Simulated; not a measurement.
# CO on a two-dimensional sheet of PtS₂ of the 1T type: a line through an energy map

How does the energy of CO on a two-dimensional sheet of PtS₂ of the 1T type (12 atoms of substrate and one adsorbate in a 2 × 2 cell) vary with tilt of the C13-O14 axis from the surface normal, at height of C13 above the plane of S5 = 1.87 Å?

Computed with an electronic-structure code (DFT PBE+D3(BJ), scalar-relativistic, plane waves, PAW, unless a step's input says otherwise).

8 further runs of the same task are left out: 8 set aside as unsound or not needed. Runs told in other sessions of the task aren't counted.

## 1. The system as given

Symmetry: Cm, No. 8, monoclinic system. The conventional cell has a = 12.267 Å, b = 7.083 Å, c = 20.484 Å, α = 90.00°, β = 90.00°, γ = 90.00°. Pt (site symmetry m) is surrounded by 6 S at 2.39 Å. Pt (site symmetry 1) has 6 S at 2.39 Å in its first shell of neighbours. Around S (site symmetry m) lie 3 Pt at 2.39 Å. S (site symmetry 1) is surrounded by 3 Pt at 2.39 Å. Only part of the 11 independent sites is listed.

Structure file:

```xyz
14
Lattice="7.0826 0.0000 0.0000 -3.5413 6.1337 0.0000 0.0000 0.0000 20.4839" Properties=species:S:1:pos:R:3 pbc="T T T"
Pt    0.0000    0.0000    5.2419
Pt   -1.7707    3.0669    5.2419
Pt    3.5413    0.0000    5.2419
Pt    1.7707    3.0669    5.2419
S     0.0000    2.0446    6.4839
S    -1.7707    5.1114    6.4839
S     3.5413    2.0446    6.4839
S     1.7707    5.1114    6.4839
S     1.7707    1.0223    4.0000
S     0.0000    4.0891    4.0000
S     5.3120    1.0223    4.0000
S     3.5413    4.0891    4.0000
C     0.0000    5.1114    8.3539
O     0.0000    5.1114    9.5139
```

This is the geometry of the first run shown, built on a cell relaxed beforehand with the same method.

## 2. Plan of the line

Atoms count from 1 in the order of the input.

CO stands on one site of a rigid substrate while its tilt and height are varied at a fixed bond length.

The axes are (1) tilt of the C13-O14 axis from the surface normal: 7 values from 0 to 90 °; (2) height of C13 above the plane of S5: 6 values from 0.32 to 1.87 Å.

Nothing else is relaxed. Points are written as (first, second).

## 3. The run at (0°, 1.87 Å)

The cell repeats along c, and a dipole correction in the vacuum removes the field between the copies.

Input file input.yaml:

```yaml
crystal:
  lattice:
    - [7.0826093988, 0.0, 0.0]
    - [-3.5413046994, 6.1337196644, 0.0]
    - [0.0, 0.0, 20.4838788224]
  atoms:
    - { symbol: Pt, position: [0.0, 0.0, 0.2559056054] }
    - { symbol: Pt, position: [0.0, 0.5, 0.2559056054] }
    - { symbol: Pt, position: [0.5, 0.0, 0.2559056054] }
    - { symbol: Pt, position: [0.5, 0.5, 0.2559056054] }
    - { symbol: S, position: [0.1666666667, 0.3333333333, 0.3165356951] }
    - { symbol: S, position: [0.1666666667, 0.8333333333, 0.3165356951] }
    - { symbol: S, position: [0.6666666667, 0.3333333333, 0.3165356951] }
    - { symbol: S, position: [0.6666666667, 0.8333333333, 0.3165356951] }
    - { symbol: S, position: [0.3333333333, 0.1666666667, 0.1952755157] }
    - { symbol: S, position: [0.3333333333, 0.6666666667, 0.1952755157] }
    - { symbol: S, position: [0.8333333333, 0.1666666667, 0.1952755157] }
    - { symbol: S, position: [0.8333333333, 0.6666666667, 0.1952755157] }
    - { symbol: C, position: [0.4166666667, 0.8333333333, 0.4078269987] }
    - { symbol: O, position: [0.4166666667, 0.8333333333, 0.4644568983] }
basis:
  ecutwfc: 420
kpoints:
  mp_grid: { grid: [6, 6, 1] }
hamiltonian:
  xc: pbe
  pseudopotentials: { kind: paw, paw: { folder: soft_1 } }
  dispersion: d3bj
scf:
  occupations: { method: gaussian, width: 0.05 }
output:
  forces: true
  eigenvalues: true
efield:
  axis: 3
  dipole_correction: true
  ramp_width: 0.04
```

The run is started by

```bash
$ dft run input.yaml --threads 2 --pin off --max-ram 6144MiB --backend cpu --events-out ev --progress --plain --runs-dir out
```

Standard output:

```text
Warning: RAYON_NUM_THREADS=2 ignored (pool sized by the plan → 2); use --threads N
Engine: dft, aarch64-unknown-linux-gnu
Pseudopotentials: kind: paw
Pseudopotential: Pt, paw, valence charge 18, recommended cutoff 420 eV (normal), <dir>
Pseudopotential: S, paw, valence charge 6, recommended cutoff 420 eV (normal), <dir>
Pseudopotential: C, paw, valence charge 4, recommended cutoff 420 eV (normal), <dir>
Pseudopotential: O, paw, valence charge 6, recommended cutoff 420 eV (normal), <dir>
Functional definition: PBE
  parameter kappa = 0.804
  parameter beta = 0.06672455060314922
  exchange = pbe_x(kappa = kappa, mu = beta*pi^2/3)
  correlation = pbe_c(beta = beta)
Crystal: 14 atoms, lattice volume = 889.876 Å³
Basis set: ecut = 420 eV, 17463 PW (Γ), exchange–correlation on 96×96×288 points (8 copies of the dense FFT grid, shifted against one another)
Bands: 79, of which v1, the nominal top of the filled ones, is band 65 counted from 1 (64 counted from 0)
Symmetry: 2 space group operations
Space group: Cm (ITA 8), of the structure as read, at distance tolerance 9.6e-5 Å
k-points: 13 of 36 (time reversal used)
Non-local potential: Pt, projectors of the file, l = 0: 3, l = 1: 2, l = 2: 2, l = 3: 1
Non-local potential: S, projectors of the file, l = 0: 2, l = 1: 2, l = 2: 1
Non-local potential: C, projectors of the file, l = 0: 2, l = 1: 2, l = 2: 1
Non-local potential: O, projectors of the file, l = 0: 2, l = 1: 2, l = 2: 1
PAW form: soft (Blöchl's): semilocal exchange-correlation on the pseudo side does not see the compensation charge
PAW one-centre angular grid: Pt, 590 points (default); XC on 64 Gauss nodes
PAW one-centre angular grid: S, 110 points (default); XC on 64 Gauss nodes
PAW one-centre angular grid: C, 110 points (default); XC on 64 Gauss nodes
PAW one-centre angular grid: O, 110 points (default); XC on 64 Gauss nodes
Initial density: superposition of atomic densities (neutral atoms: chi_scale 0, normalization atom)
Initial wavefunctions: pseudopotential atomic-orbital guess
Functional: x = pbe(κ = 0.804, μ = 0.2195149727645171), c = pbe(β = 0.06672455060314922)
SCF iter   1: F=—  HF=-58145.516289 eV  |F-HF|=—  |Δ(HF+E_count)|=         —  Δρ=5.53e-2  dr2=3.21e1  ethr=3.10e-3  p=-0.000 e·Å  D=-1.44e-6 V/Å  ΔV_dip=0.00 eV  dr2_dipole=3.40e-2  V_vac-E_F(+/−)=4.97/4.97 eV  ⟨swp⟩=12.9  Hψ=5437  notcnv=0
efield: sawtooth ramp at fractional position 0.8099 (placed from the atoms, in the widest stretch of the axis that holds none; the zero of the levels goes with the place), width 0.0400; the density the first Hamiltonian is built on has a dipole p = -0.000 e·Å; the dipole correction subtracts the counter field D = -1.44e-6 V/Å, which shifts the + side's vacuum level by +0.00 eV against the − side's; the planar-averaged density in the ramp window peaks in size at 5.2e-6 e/Å³
preconditioner: auto → Resta (q_TF=auto, 1.980 Å⁻¹)  ε∞=3.0  [insulator: Δε(μ)=1.339 eV  Ē_g=8.536 eV  σ=0.050 eV  W_gap=1.00  n_scr=108 (ndim 8)  ℏωp=12.2 eV  f_vac=0.673  D(μ)=0.00/eV (n_scr^D=0)  ε∞_Penn≈3.0  vacuum switching on, ρ_ref=5.3e-3 e/Å³]
SCF iter   2: F=—  HF=-58141.665884 eV  |F-HF|=—  |Δ(HF+E_count)|=    3.85e0  Δρ=2.90e-2  dr2=1.19e1  ethr=3.10e-3  p=-0.159 e·Å  D=-3.23e-2 V/Å  ΔV_dip=0.66 eV  dr2_dipole=1.11e-1  V_vac-E_F(+/−)=6.54/5.88 eV  ⟨swp⟩=4.1  Hψ=2787  notcnv=0  defer=78
SCF iter   3: F=—  HF=-58139.503974 eV  |F-HF|=—  |Δ(HF+E_count)|=    2.16e0  Δρ=1.19e-2  dr2=5.68e-1  ethr=3.10e-3  p=-0.022 e·Å  D=-4.43e-3 V/Å  ΔV_dip=0.09 eV  dr2_dipole=7.69e-3  V_vac-E_F(+/−)=5.72/5.63 eV  ⟨swp⟩=3.1  Hψ=1923  notcnv=0  defer=73
SCF iter   4: F=—  HF=-58139.571221 eV  |F-HF|=—  |Δ(HF+E_count)|=   6.72e-2  Δρ=6.00e-3  dr2=1.52e0  ethr=4.37e-4  p=-0.142 e·Å  D=-2.88e-2 V/Å  ΔV_dip=0.59 eV  dr2_dipole=3.15e-1  V_vac-E_F(+/−)=5.72/5.13 eV  ⟨swp⟩=3.1  Hψ=2036  notcnv=0  defer=73  recentre
SCF iter   5: F=—  HF=-58139.414332 eV  |F-HF|=—  |Δ(HF+E_count)|=   1.57e-1  Δρ=1.20e-3  dr2=1.75e-2  ethr=4.37e-4  p=0.001 e·Å  D=2.91e-4 V/Å  ΔV_dip=-0.01 eV  dr2_dipole=7.37e-4  V_vac-E_F(+/−)=5.41/5.42 eV  ⟨swp⟩=3.0  Hψ=1564  notcnv=0  defer=73
SCF iter   6: F=—  HF=-58139.414121 eV  |F-HF|=—  |Δ(HF+E_count)|=   2.11e-4  Δρ=6.99e-4  dr2=4.93e-3  ethr=1.34e-5  p=-0.001 e·Å  D=-2.79e-4 V/Å  ΔV_dip=0.01 eV  dr2_dipole=1.94e-7  V_vac-E_F(+/−)=5.41/5.40 eV  ⟨swp⟩=2.0  Hψ=1857  notcnv=0  defer=73
SCF iter   7: F=—  HF=-58139.413878 eV  |F-HF|=—  |Δ(HF+E_count)|=   2.44e-4  Δρ=2.35e-4  dr2=5.83e-4  ethr=3.79e-6  p=-0.004 e·Å  D=-7.26e-4 V/Å  ΔV_dip=0.01 eV  dr2_dipole=3.95e-6  V_vac-E_F(+/−)=5.42/5.40 eV  ⟨swp⟩=2.0  Hψ=1591  notcnv=0  defer=73
SCF iter   8: F=—  HF=-58139.414055 eV  |F-HF|=—  |Δ(HF+E_count)|=   1.77e-4  Δρ=9.42e-5  dr2=7.04e-5  ethr=4.49e-7  p=-0.003 e·Å  D=-7.07e-4 V/Å  ΔV_dip=0.01 eV  dr2_dipole=9.09e-7  V_vac-E_F(+/−)=5.41/5.39 eV  ⟨swp⟩=2.0  Hψ=1591  notcnv=0  defer=73
SCF iter   9: F=—  HF=-58139.414532 eV  |F-HF|=—  |Δ(HF+E_count)|=   4.77e-4  Δρ=4.65e-5  dr2=4.98e-5  ethr=5.41e-8  p=-0.003 e·Å  D=-5.83e-4 V/Å  ΔV_dip=0.01 eV  dr2_dipole=2.54e-7  V_vac-E_F(+/−)=5.40/5.39 eV  ⟨swp⟩=2.0  Hψ=1575  notcnv=0  defer=73
SCF iter  10: F=—  HF=-58139.414527 eV  |F-HF|=—  |Δ(HF+E_count)|=   4.94e-6  Δρ=1.12e-5  dr2=1.06e-6  ethr=3.83e-8  p=-0.003 e·Å  D=-5.54e-4 V/Å  ΔV_dip=0.01 eV  dr2_dipole=3.06e-8  V_vac-E_F(+/−)=5.40/5.39 eV  ⟨swp⟩=2.4  Hψ=1400  notcnv=0  defer=73
SCF iter  11: F=—  HF=-58139.414527 eV  |F-HF|=—  |Δ(HF+E_count)|=   7.72e-7  Δρ=5.24e-6  dr2=2.50e-7  ethr=8.14e-10  p=-0.003 e·Å  D=-5.25e-4 V/Å  ΔV_dip=0.01 eV  dr2_dipole=3.85e-9  V_vac-E_F(+/−)=5.40/5.39 eV  ⟨swp⟩=2.0  Hψ=1525  notcnv=0  defer=73
SCF iter  12: F=—  HF=-58139.414528 eV  |F-HF|=—  |Δ(HF+E_count)|=   1.72e-7  Δρ=3.29e-6  dr2=1.79e-7  ethr=7.69e-11  p=-0.003 e·Å  D=-5.14e-4 V/Å  ΔV_dip=0.01 eV  dr2_dipole=2.32e-9  V_vac-E_F(+/−)=5.40/5.39 eV  ⟨swp⟩=18.2  Hψ=5304  notcnv=0
SCF iter  13: F=-58139.414528 eV  HF=-58139.414528 eV  |F-HF|=9.53e-10  |Δ(HF+E_count)|=   1.11e-8  Δρ=9.84e-7  dr2=1.08e-8  ethr=7.69e-11  p=-0.003 e·Å  D=-5.10e-4 V/Å  ΔV_dip=0.01 eV  dr2_dipole=5.19e-11  V_vac-E_F(+/−)=5.40/5.39 eV  ⟨swp⟩=3.7  Hψ=3768  notcnv=0
SCF 1 converged in 13 iterations: F = -58139.414528 eV  dr2 = 1.08e-8
SCF converged after 13 iterations
Free energy (F): -58139.414528 eV
Harris-Foulkes:  -58139.414528 eV  (|F-HF|=9.53e-10)
Internal energy: -58139.414528 eV  (E = F + TS)
E sigma→0 (E₀):  -58139.414528 eV
Fermi energy:    -1.080087 eV
Dipole field:    D = -0.000505 V/Å  (p = -0.002483 e·Å, saw-weighted, corrected)
Work function:   Φ+ = 5.3993 eV   Φ− = 5.3889 eV
Levels:          The Fermi level and band energies are counted from a zero that moves with the ramp; work functions are not
--- Per-component energies (eV) ---
  E_band       = -2825.303084
  E_kinetic    = 3467.422115
  E_local      = -85724.544553  (includes V_loc(G=0)·N_el)
  E_nonlocal   = 1166.474585
  E_hartree    = 40774.128790
  E_xc         = -1752.072884
  E_vxc        = -1886.819629  (∫ρ·V_xc dr)
  E_paw        = -43063.646036  (= ΣΔE_a)
  E_vpaw       = -1396.001001  (= ΣTr[D̂ρ^β])
  E_aug_tail   = 0.005160  (compensation charges beyond the density's cutoff)
  E_efield     = 0.000001  (sawtooth field / dipole correction)
  E_vefield    = -0.080215  (∫n·V_field dr)
  E_ewald      = 26996.381470
  E_disp       = -3.563176  (pairwise vdW)
  E_smearing   = -0.000000  (= −TS)
  E_closure    = -0.000000  (closes the sum)
  Σ components = -58139.414528   (vs F -58139.414528, Δ=0.00e0)
--- Forces (eV/Å), atoms counted from 1 ---
  atom   1  Pt    -0.00000000    -0.12321320    -0.12981717
  atom   2  Pt     0.07593062    -0.05248359     0.06158688
  atom   3  Pt     0.00000000    -0.03941671     0.01157098
  atom   4  Pt    -0.07593062    -0.05248359     0.06158688
  atom   5  S     -0.00000000    -0.05849494     0.01589344
  atom   6  S     -0.53579503     0.19228731    -0.39143538
  atom   7  S     -0.00000000    -0.03160322    -0.00325079
  atom   8  S      0.53579503     0.19228731    -0.39143538
  atom   9  S      0.13678772     0.06823790    -0.06595156
  atom  10  S      0.00000000    -0.01048500    -0.00170237
  atom  11  S     -0.13678772     0.06823790    -0.06595156
  atom  12  S      0.00000000     0.03079628     0.02838951
  atom  13  C      0.00000000    -0.23500598     2.75077677
  atom  14  O     -0.00000000     0.05134220    -1.88027250
  max |Σ_I F_I| component: 1.22e-5 eV/Å
--- Band table (eV; the first three rows and the last of 13) ---
  k-point 0: bands = ["-100.6853", "-100.6717", "-100.6715", "-100.5266", "-54.8474", "-54.8414", "-54.8307", "-54.8275", "-54.8264", "-54.8169", "-54.7495", "-54.7358", "-54.7344", "-54.6993", "-54.6847", "-54.5864", "-24.5771", "-16.1444", "-14.5434", "-14.5421", "-14.4985", "-14.1416", "-14.1266", "-14.1007", "-13.9400", "-9.9577", "-8.5209", "-8.4687", "-8.4660", "-7.6227", "-7.6148", "-7.5259", "-7.4044", "-7.3357", "-7.0710", "-7.0597", "-7.0348", "-6.5305", "-6.1345", "-6.1287", "-6.0187", "-5.8945", "-5.8940", "-4.9657", "-4.9348", "-4.8425", "-4.2343", "-4.2089", "-4.2001", "-4.1848", "-4.1822", "-4.1195", "-4.0504", "-4.0436", "-3.9819", "-3.7717", "-3.7302", "-3.7167", "-3.5631", "-3.5042", "-3.3021", "-2.8521", "-2.3382", "-2.3189", "-2.1645", "0.5576", "0.7666", "0.8410", "0.8898", "0.9318", "0.9920", "1.1255", "1.1633", "1.6791", "2.7182", "3.2618", "3.4666", "3.4714", "3.6315"]
  k-point 1: bands = ["-100.6853", "-100.6717", "-100.6715", "-100.5266", "-54.8462", "-54.8408", "-54.8312", "-54.8280", "-54.8270", "-54.8169", "-54.7495", "-54.7358", "-54.7344", "-54.6995", "-54.6847", "-54.5864", "-24.5770", "-16.0567", "-14.6500", "-14.5344", "-14.4943", "-14.1616", "-14.1430", "-14.1239", "-13.9570", "-9.9564", "-8.3949", "-8.3326", "-8.2342", "-7.6270", "-7.5733", "-7.4554", "-7.4013", "-7.3356", "-7.1109", "-7.1068", "-7.0463", "-6.6197", "-6.3507", "-6.2212", "-5.9869", "-5.7943", "-5.7901", "-5.0843", "-5.0111", "-4.9358", "-4.8475", "-4.7935", "-4.6925", "-4.1940", "-4.1189", "-4.1141", "-4.0686", "-4.0255", "-3.8367", "-3.5667", "-3.4771", "-3.4039", "-3.2182", "-3.0837", "-3.0483", "-2.9436", "-2.2929", "-2.2915", "-1.9415", "0.4655", "0.5520", "0.6631", "0.6820", "0.7625", "0.8075", "0.8373", "1.0164", "1.7547", "2.7219", "3.4442", "3.5408", "3.6611", "3.8078"]
  k-point 2: bands = ["-100.6853", "-100.6717", "-100.6715", "-100.5266", "-54.8431", "-54.8394", "-54.8333", "-54.8294", "-54.8277", "-54.8168", "-54.7494", "-54.7358", "-54.7344", "-54.6998", "-54.6848", "-54.5864", "-24.5770", "-15.8048", "-14.9905", "-14.5141", "-14.4716", "-14.1777", "-14.1659", "-14.1520", "-14.0005", "-9.9546", "-8.0894", "-7.9808", "-7.7385", "-7.6110", "-7.4788", "-7.3679", "-7.3599", "-7.2946", "-7.1709", "-7.1007", "-7.0903", "-6.7957", "-6.4869", "-6.3869", "-6.1569", "-5.7717", "-5.7396", "-5.5891", "-5.5727", "-5.5218", "-5.1584", "-5.0763", "-4.9794", "-4.1841", "-4.1303", "-4.0712", "-4.0624", "-3.8408", "-3.7058", "-3.4084", "-3.3048", "-3.1710", "-2.8925", "-2.5572", "-2.5174", "-2.4737", "-2.2585", "-2.1770", "-1.8118", "-0.0563", "0.0378", "0.0797", "0.3285", "0.4750", "0.6139", "0.7107", "0.8206", "1.8801", "2.7154", "3.7611", "3.9056", "4.1982", "4.2134"]
  k-point 12: bands = ["-100.6853", "-100.6716", "-100.6716", "-100.5266", "-54.8442", "-54.8396", "-54.8307", "-54.8280", "-54.8237", "-54.8234", "-54.7494", "-54.7351", "-54.7351", "-54.6996", "-54.6852", "-54.5864", "-24.5770", "-15.5670", "-15.1552", "-14.8074", "-14.3163", "-14.1937", "-14.1738", "-14.0966", "-14.0406", "-9.9433", "-7.8128", "-7.7170", "-7.6207", "-7.5185", "-7.4285", "-7.3481", "-7.3060", "-7.2671", "-7.2091", "-7.1962", "-6.9396", "-6.7701", "-6.6833", "-6.5670", "-6.3365", "-6.0309", "-5.8244", "-5.7516", "-5.6726", "-5.5835", "-5.4178", "-5.3858", "-4.5683", "-4.3745", "-4.2579", "-4.1303", "-4.0488", "-3.9779", "-3.5002", "-3.0946", "-3.0252", "-2.9774", "-2.6538", "-2.5368", "-2.4672", "-2.2674", "-2.2057", "-2.1848", "-1.8659", "-0.1356", "-0.0890", "-0.0665", "0.1943", "0.3613", "0.4544", "0.4872", "0.6710", "1.8807", "2.4597", "4.1887", "4.3324", "4.5177", "4.6530"]
```

It took 2 min on 2 threads of Arm Neoverse N1, shared host; peak memory 1.4 GiB.

Read from this run: gap on the mesh 1.46 eV; ionisation potential 6.13 eV; electron affinity 4.67 eV.

(Part 1 of 4 ends here.)
